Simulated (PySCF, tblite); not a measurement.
**C6H14AsB: geometry, infrared bands and NMR shifts**

What infrared bands and NMR shifts should C6H14AsB (`C=C[BH2-][AsH2+]CC1CC1`) show?

The runs use tblite 0.8.0 and PySCF 2.14.0, with density-fitted response routines of our own; the level of theory stands in each step. All values are computed, except where a source is named. Atoms are numbered from 0 throughout.

### 1 The molecule as given

22 atoms, charge 0, multiplicity 1; geometry from: force field or distance geometry start.

Bonds of the start (Å): C0–C1 1.33, C1–B2 1.57, B2–As3 2.08, As3–C4 1.96, C4–C5 1.51, C5–C6 1.50, C6–C7 1.54, C7–C5 1.49, C0–H8 1.10, C0–H9 1.07, C1–H10 1.09, B2–H11 1.17, B2–H12 1.19, As3–H13 1.58, As3–H14 1.54, C4–H15 1.12, C4–H16 1.12, C5–H17 1.13, C6–H18 1.13, C6–H19 1.10, C7–H20 1.09, C7–H21 1.11.

### 2 Optimising the geometry with GFN2-xTB

Job settings and geometry (Å):

```
{"job": {"kind": "relax", "xc": "GFN2-xTB", "basis": "xTB"}, "charge": 0, "multiplicity": 1}
C      4.137700     0.645400    -0.030600
C      3.510300    -0.282600     0.680000
B      2.201200    -0.975200     0.156800
As     0.626600     0.389400     0.195100
C     -1.103300    -0.535000     0.220000
C     -2.138900     0.152000    -0.629800
C     -3.521300    -0.424600    -0.729500
C     -3.258800     0.900400     0.010500
H      3.689700     0.919700    -0.999300
H      5.027400     1.151600     0.281400
H      3.864900    -0.630700     1.652400
H      1.937400    -1.936400     0.776500
H      2.449300    -1.277400    -0.965600
H      0.747900     1.101900     1.601800
H      0.787400     1.449700    -0.907800
H     -1.433900    -0.732200     1.269100
H     -0.932200    -1.542500    -0.244400
H     -1.701800     0.543700    -1.591100
H     -3.728800    -1.314700    -0.064200
H     -4.139400    -0.255100    -1.623100
H     -3.474800     0.854800     1.080200
H     -3.557100     1.817100    -0.540100
```

Launch:

```bash
OMP_NUM_THREADS=1 python probes_run.py task.json out
```

One launch serves the whole session: the jobs run in the order shown.

What it wrote:

```text
step      E/eV     max force
  0    -638.40783    2.027
  1    -638.65512    1.445
  2    -638.95811    0.999
  3    -639.05106    0.883
  4    -639.19871    0.852
  5    -639.25912    0.599
  6    -639.28499    0.361
  7    -639.30112    0.308
  8    -639.31750    0.267
  9    -639.33076    0.236
 10    -639.33933    0.218
 11    -639.34648    0.184
 12    -639.35415    0.195
 13    -639.36045    0.156
 14    -639.36442    0.144
 15    -639.36720    0.129
 16    -639.37022    0.126
 17    -639.37359    0.132
 18    -639.37621    0.098
 19    -639.37788    0.085
 20    -639.37920    0.085
 21    -639.38059    0.102
 22    -639.38194    0.087
 23    -639.38313    0.067
 24    -639.38433    0.076
 25    -639.38584    0.088
 26    -639.38777    0.112
 27    -639.39007    0.145
 28    -639.39270    0.140
 29    -639.39567    0.155
 30    -639.39879    0.171
 31    -639.40158    0.146
 32    -639.40389    0.123
 33    -639.40631    0.120
 34    -639.40959    0.135
 35    -639.41347    0.140
 36    -639.41666    0.149
 37    -639.41873    0.114
 38    -639.42033    0.090
 39    -639.42222    0.096
 40    -639.42445    0.110
 41    -639.42646    0.128
 42    -639.42805    0.089
 43    -639.42958    0.114
 44    -639.43128    0.106
 45    -639.43293    0.097
 46    -639.43415    0.082
 47    -639.43510    0.075
 48    -639.43615    0.093
 49    -639.43763    0.095
 50    -639.43951    0.115
 51    -639.44127    0.089
 52    -639.44262    0.078
 53    -639.44375    0.077
 54    -639.44505    0.089
 55    -639.44689    0.105
 56    -639.44943    0.120
 57    -639.45245    0.135
 58    -639.45535    0.106
 59    -639.45770    0.093
 60    -639.45962    0.101
 61    -639.46141    0.130
 62    -639.46330    0.133
 63    -639.46509    0.108
 64    -639.46654    0.113
 65    -639.46790    0.103
 66    -639.46934    0.080
 67    -639.47044    0.072
 68    -639.47171    0.081
 69    -639.47270    0.079
 70    -639.47386    0.100
 71    -639.47546    0.131
 72    -639.47786    0.144
 73    -639.48104    0.124
 74    -639.48433    0.136
 75    -639.48717    0.136
 76    -639.48885    0.163
 77    -639.49226    0.138
 78    -639.49560    0.121
 79    -639.50125    0.138
 80    -639.50474    0.176
 81    -639.50824    0.162
 82    -639.51248    0.137
 83    -639.51645    0.167
 84    -639.52049    0.166
 85    -639.52369    0.148
 86    -639.52361    0.209
 87    -639.52874    0.150
 88    -639.53072    0.094
 89    -639.53323    0.102
 90    -639.53500    0.105
 91    -639.53661    0.081
 92    -639.53791    0.072
 93    -639.53914    0.075
 94    -639.54059    0.113
 95    -639.54235    0.123
 96    -639.54413    0.095
 97    -639.54550    0.078
 98    -639.54631    0.071
 99    -639.54698    0.069
100    -639.54766    0.060
101    -639.54891    0.069
102    -639.54973    0.080
103    -639.55123    0.083
104    -639.55315    0.113
105    -639.55629    0.153
106    -639.56071    0.205
107    -639.56555    0.190
108    -639.56920    0.145
109    -639.57202    0.176
110    -639.57460    0.132
111    -639.57743    0.120
112    -639.58075    0.145
113    -639.58270    0.102
114    -639.58453    0.080
115    -639.58565    0.053
116    -639.58617    0.051
117    -639.58656    0.039
118    -639.58695    0.041
119    -639.58740    0.046
120    -639.58783    0.038
121    -639.58814    0.029
122    -639.58833    0.024
123    -639.58847    0.024
124    -639.58860    0.026
125    -639.58870    0.020
126    -639.58877    0.017
127    -639.58884    0.020
128    -639.58891    0.018
129    -639.58898    0.017
130    -639.58904    0.017
131    -639.58911    0.017
132    -639.58918    0.019
133    -639.58928    0.019
134    -639.58937    0.018
135    -639.58946    0.019
136    -639.58954    0.016
137    -639.58961    0.016
138    -639.58968    0.016
139    -639.58975    0.020
140    -639.58981    0.019
141    -639.58986    0.015
142    -639.58990    0.013
143    -639.58995    0.012
144    -639.59000    0.016
145    -639.59004    0.014
146    -639.59009    0.017
147    -639.59014    0.014
148    -639.59018    0.014
149    -639.59022    0.015
150    -639.59026    0.020
151    -639.59031    0.021
152    -639.59038    0.018
153    -639.59045    0.021
154    -639.59053    0.020
155    -639.59061    0.032
156    -639.59072    0.035
157    -639.59082    0.024
158    -639.59092    0.021
159    -639.59100    0.020
160    -639.59110    0.027
161    -639.59122    0.032
162    -639.59139    0.033
163    -639.59157    0.032
164    -639.59173    0.025
165    -639.59186    0.028
166    -639.59198    0.027
167    -639.59211    0.027
168    -639.59225    0.030
169    -639.59241    0.029
170    -639.59256    0.024
171    -639.59268    0.019
172    -639.59276    0.021
173    -639.59282    0.020
174    -639.59287    0.016
175    -639.59291    0.018
176    -639.59294    0.013
177    -639.59296    0.013
178    -639.59298    0.010
```

The steps of the relaxation: (not every step is listed)

```
step  energy from step 0 (eV)  largest force (eV/Å)
   0                   0.0000                2.0273
   1                  -0.2473                1.4453
   2                  -0.5503                0.9990
   3                  -0.6432                0.8833
   4                  -0.7909                0.8515
   5                  -0.8513                0.5994
   6                  -0.8772                0.3606
   7                  -0.8933                0.3082
   8                  -0.9097                0.2672
  24                  -0.9765                0.0757
  40                  -1.0166                0.1102
  56                  -1.0416                0.1199
  72                  -1.0700                0.1438
  88                  -1.1229                0.0936
 104                  -1.1453                0.1131
 120                  -1.1800                0.0377
 136                  -1.1817                0.0163
 152                  -1.1825                0.0177
 168                  -1.1844                0.0296
 173                  -1.1850                0.0195
 174                  -1.1850                0.0157
 175                  -1.1851                0.0175
 176                  -1.1851                0.0134
 177                  -1.1851                0.0126
 178                  -1.1852                0.0095
```

Distances of close pairs at the start and the end, largest changes first:

```
   bond  before (Å)  after (Å)  change (Å)
As3–H13       1.582      1.491      -0.091
 C6–H18       1.130      1.080      -0.051
As3–H14       1.538      1.493      -0.045
  C6–C7       1.540      1.499      -0.041
 C5–H17       1.126      1.086      -0.040
 C7–H21       1.110      1.080      -0.030
 C4–H16       1.122      1.097      -0.025
 B2–H11       1.174      1.199      +0.025
```

The final coordinates are the input of the step that follows.

### 3 Vibrational analysis with GFN2-xTB

Job settings and geometry (Å):

```
{"job": {"kind": "ir", "xc": "GFN2-xTB", "basis": "xTB"}, "charge": 0, "multiplicity": 1}
C      3.786123     0.956352     0.357572
C      3.579453    -0.312736     0.673679
B      2.215835    -1.119116     0.558515
As     0.692715     0.113117    -0.199236
C     -1.026791    -0.811800    -0.388481
C     -2.143540     0.094871    -0.835775
C     -3.552431    -0.182803    -0.404364
C     -2.808902     0.984354     0.171537
H      2.977083     1.576903    -0.031983
H      4.742712     1.448106     0.460968
H      4.432626    -0.866574     1.056050
H      1.743217    -1.456010     1.607176
H      2.223762    -2.013645    -0.237514
H      0.217989     1.349013     0.485540
H      0.735144     0.787560    -1.530554
H     -1.264498    -1.262450     0.580823
H     -0.883348    -1.636615    -1.097387
H     -2.009375     0.500915    -1.834001
H     -3.729933    -1.036953     0.231810
H     -4.353903     0.012497    -1.100695
H     -2.479639     0.915013     1.200123
H     -3.104711     1.979386    -0.125437
```

What it wrote:

```text
mode    cm-1     km/mol
  1      26.6      1.51
  2      42.6      0.64
  3      53.2      0.50
  4      88.9      0.29
  5     127.6      2.72
  6     165.3      1.85
  7     170.5      3.07
  8     224.8      0.22
  9     300.8     15.41
 10     325.8      1.21
 11     374.5      1.28
 12     444.8      4.15
 13     514.4      4.83
 14     603.5     55.40
 15     613.0     14.67
 16     728.1    162.30
 17     737.0      4.27
 18     800.5      1.74
 19     829.4     10.54
 20     830.9     32.49
 21     863.5     11.02
 22     871.2     27.23
 23     881.6     13.20
 24     918.9     20.85
 25     941.7    206.54
 26     974.6     12.00
 27     997.8     74.33
 28    1005.0      6.28
 29    1034.2     10.06
 30    1061.0      7.16
 31    1067.1     46.16
 32    1071.8      1.37
 33    1089.5      0.47
 34    1101.5      1.71
 35    1153.9      0.15
 36    1171.2     30.51
 37    1187.0      6.42
 38    1209.8      2.75
 39    1251.4      1.61
 40    1273.9      0.84
 41    1381.4      4.86
 42    1414.1      1.93
 43    1435.2      0.74
 44    1441.9      0.43
 45    1489.3      1.63
 46    1678.6      1.94
 47    1966.9    582.21
 48    1986.1    459.39
 49    2350.3    171.14
 50    2375.6    147.86
 51    2894.8     46.22
 52    2917.9    147.79
 53    2925.5     13.52
 54    3005.7     77.30
 55    3009.9     32.35
 56    3057.7     27.10
 57    3062.5     91.99
 58    3087.4     13.26
 59    3088.3     22.97
 60    3104.6     57.95
```

Which atoms move in the most intense modes:

```csv
cm⁻¹,km/mol,atoms
728,162.3,"H13 34 %, H14 33 %, C4 22 %"
942,206.5,"H13 21 %, H14 21 %, H11 16 %, H12 12 %"
1967,582.2,H14 95 %
1986,459.4,H13 95 %
2350,171.1,"H11 65 %, H12 26 %"
2376,147.9,"H12 67 %, H11 29 %"
2918,147.8,"H8 82 %, H15 10 %"
3062,92.0,H9 90 %
```

### 4 Shielding tensors: PBE0/pcSseg-1

Same as in step 3 but for these lines:

```diff
@@ -1,2 +1,2 @@
-{"job": {"kind": "ir", "xc": "GFN2-xTB", "basis": "xTB"}, "charge": 0, "multiplicity": 1}
+{"job": {"kind": "nmr", "xc": "PBE0", "basis": "pcSseg-1"}, "charge": 0, "multiplicity": 1}
 C      3.786123     0.956352     0.357572
```

Method: GIAO PBE0/pcSseg-1 NMR shielding, non-relativistic, gas phase.

What it wrote:

```text
coarse grid: 78200 points
cycle   1  E = -2496.7399558184  dE =  5.357e-02  |g| = 8.799e-01  |ddm| = 4.123e+00
cycle   2  E = -2496.7115688832  dE =  2.839e-02  |g| = 8.497e-01  |ddm| = 1.326e+00
cycle   3  E = -2496.8349911307  dE = -1.234e-01  |g| = 1.460e-01  |ddm| = 8.579e-01
cycle   4  E = -2496.8387993639  dE = -3.808e-03  |g| = 7.832e-02  |ddm| = 1.679e-01
cycle   5  E = -2496.8403039815  dE = -1.505e-03  |g| = 8.987e-03  |ddm| = 6.060e-02
cycle   6  E = -2496.8403237558  dE = -1.977e-05  |g| = 3.391e-03  |ddm| = 1.393e-02
cycle   7  E = -2496.8403270748  dE = -3.319e-06  |g| = 7.188e-04  |ddm| = 4.067e-03
final grid: 166744 points
cycle   8  E = -2496.8404285979  dE = -8.722e-08  |g| = 8.404e-04  |ddm| = 3.508e-03
cycle   9  E = -2496.8404284617  dE =  1.362e-07  |g| = 1.106e-03  |ddm| = 1.941e-03
cycle  10  E = -2496.8404287911  dE = -3.294e-07  |g| = 8.988e-05  |ddm| = 1.102e-03
cycle  11  E = -2496.8404287932  dE = -2.087e-09  |g| = 2.065e-05  |ddm| = 1.084e-04
cycle  12  E = -2496.8404287933  dE = -7.822e-11  |g| = 5.759e-06  |ddm| = 1.766e-05
converged SCF energy = -2496.8404287933

GIAO shielding tensors (ppm)
atom      isotropic    diamagn.    paramagn.     s11        s22        s33       span
  0 C       63.010     257.164    -194.153    -44.490     90.139    143.382    187.872
  1 C       29.854     256.920    -227.066    -97.715     12.608    174.670    272.385
  2 B      123.770     187.939     -64.169     94.020    129.710    147.579     53.559
  3 As    1501.274    2882.358   -1381.084   1374.234   1399.713   1729.875    355.641
  4 C      158.260     249.777     -91.517    140.076    149.910    184.795     44.719
  5 C      171.870     246.258     -74.387    140.345    160.319    214.947     74.603
  6 C      175.478     258.249     -82.771    145.724    173.566    207.142     61.418
  7 C      178.714     250.694     -71.980    145.506    176.574    214.063     68.556
  8 H       26.857      35.416      -8.559     24.166     24.303     32.102      7.936
  9 H       26.423      27.190      -0.767     24.071     24.722     30.475      6.404
 10 H       24.792      26.996      -2.204     23.025     24.661     26.691      3.665
 11 H       28.878      30.814      -1.936     24.181     28.629     33.825      9.644
 12 H       28.831      30.585      -1.754     24.150     28.528     33.816      9.666
 13 H       27.389      34.167      -6.778     19.668     24.887     37.611     17.943
 14 H       27.441      33.352      -5.911     20.543     23.707     38.073     17.529
 15 H       30.901      33.471      -2.569     24.285     32.208     36.211     11.926
 16 H       29.240      31.821      -2.581     22.506     29.413     35.799     13.293
 17 H       30.832      31.639      -0.807     23.514     29.468     39.515     16.001
 18 H       31.322      31.485      -0.163     25.323     29.153     39.489     14.165
 19 H       30.922      29.788       1.133     24.902     26.279     41.584     16.681
 20 H       31.661      31.769      -0.107     26.746     29.341     38.897     12.151
 21 H       31.041      30.202       0.839     25.732     26.131     41.261     15.529
```

Run time: 91 s. Hardware: 1 thread of Arm Neoverse N1, shared host; peak memory 1 GiB.

Shifts follow as δ = σ(reference) − σ, with reference shieldings (ppm) from runs at the same level and on the same kind of geometry: 1H TMS 31.72, 13C TMS 186.9, 11B BF3·OEt2 100.1, 75As AsH3 1989. The references are single molecules in the gas phase. Shifts against hydride references such as AlH4− lie on their own scale. Atoms listed in one row are averaged.

```
   atoms                               environment  σ (ppm)  δ (ppm)
      C1                                 alkene CH     29.9    157.1
      C0                      terminal =CH2 carbon     63.0    123.9
      C4                      sp3 CH2 bonded to As    158.3     28.7
      C5                three-membered-ring carbon    171.9     15.1
  C6, C7                three-membered-ring carbon    177.1      9.8
     H10                  hydrogen on an alkene CH    24.79     6.92
      H9        hydrogen on a terminal =CH2 carbon    26.42     5.29
      H8        hydrogen on a terminal =CH2 carbon    26.86     4.86
H13, H14     hydrogen on an arsenic bonded to C, B    27.41     4.30
H11, H12       hydrogen on a boron bonded to C, As    28.85     2.86
H15, H16       hydrogen on an sp3 CH2 bonded to As    30.07     1.65
     H17  hydrogen on a three-membered-ring carbon    30.83     0.88
H19, H21  hydrogen on a three-membered-ring carbon    30.98     0.74
H18, H20  hydrogen on a three-membered-ring carbon    31.49     0.23
      B2                boron bonded to C, As, 2 H    123.8    -23.7
     As3               arsenic bonded to C, B, 2 H     1501      487
```

The run also stored atomic charges by several schemes (e):

| atoms | Mulliken | IAO | Hirshfeld | ESP fit |
| --- | --- | --- | --- | --- |
| C0 | -0.23 | -0.34 | -0.14 | -0.54 |
| C1 | -0.35 | -0.21 | -0.11 | -0.13 |
| B2 | 0.15 | -0.42 | -0.08 | -0.10 |
| As3 | 0.02 | 0.70 | 0.38 | 0.56 |
| C4 | -0.28 | -0.43 | -0.10 | -0.63 |
| C5 | -0.29 | -0.13 | -0.04 | 0.09 |
| C6, C7 | -0.19 | -0.29 | -0.09 | -0.33 |

Mayer bond orders: C0–C1 1.97, C1–B2 0.95, B2–As3 0.63, As3–C4 1.01, C4–C5 1.00, C5–C6 0.96, C6–C7 0.97, C7–C5 0.94.

Ring of atoms C5, C6, C7: NICS(0) -43.9, NICS(1) -8.6, NICS(1)zz -22.0 ppm (means of both faces).

In rings of three or four atoms NICS is ruled by the nearby σ bonds, so it says little on aromaticity.

### 5 Results

| quantity | value |
| --- | --- |
| strongest single infrared mode (GFN2-xTB) | 1967 cm⁻¹, 582 km/mol |
| zero-point energy (GFN2-xTB) | 109.8 kcal/mol |
| 13C shifts against TMS (PBE0/pcSseg-1, means over atoms taken as alike) | 157.1, 123.9, 28.7, 15.1, 9.8 ppm |
| 1H shifts against TMS (PBE0/pcSseg-1, means over atoms taken as alike) | 6.92, 5.29, 4.86, 4.30, 2.86, 1.65, 0.88, 0.74, 0.23 ppm |
| 11B shifts against BF3·OEt2 (PBE0/pcSseg-1) | -23.7 ppm |
| 75As shifts against AsH3 (PBE0/pcSseg-1) | 487 ppm |

**Reading.** Relaxing lowered the energy by 1.185 eV in 178 steps; the close pair that moved most is As3–H13, from 1.582 to 1.491 Å. All 60 modes are real, so the xTB geometry is a minimum. The strongest single mode, at 1967 cm⁻¹, moves mainly H14. Unscaled tight-binding wavenumbers are off by several per cent, some by more. Its intensities can rank the bands wrongly. The most deshielded carbon is C1 (alkene CH), at 157.1 ppm: an sp2 carbon of a C=C bond. H10 (hydrogen on an alkene CH) lies farthest downfield among hydrogen, at 6.92 ppm; olefinic region. At PBE0/pcSseg-1: Shielding is most anisotropic at As3 (span 356 ppm, paramagnetic term -1381 ppm). Spin-orbit coupling is left out, which matters for shieldings and couplings at and beside the heavy atoms.
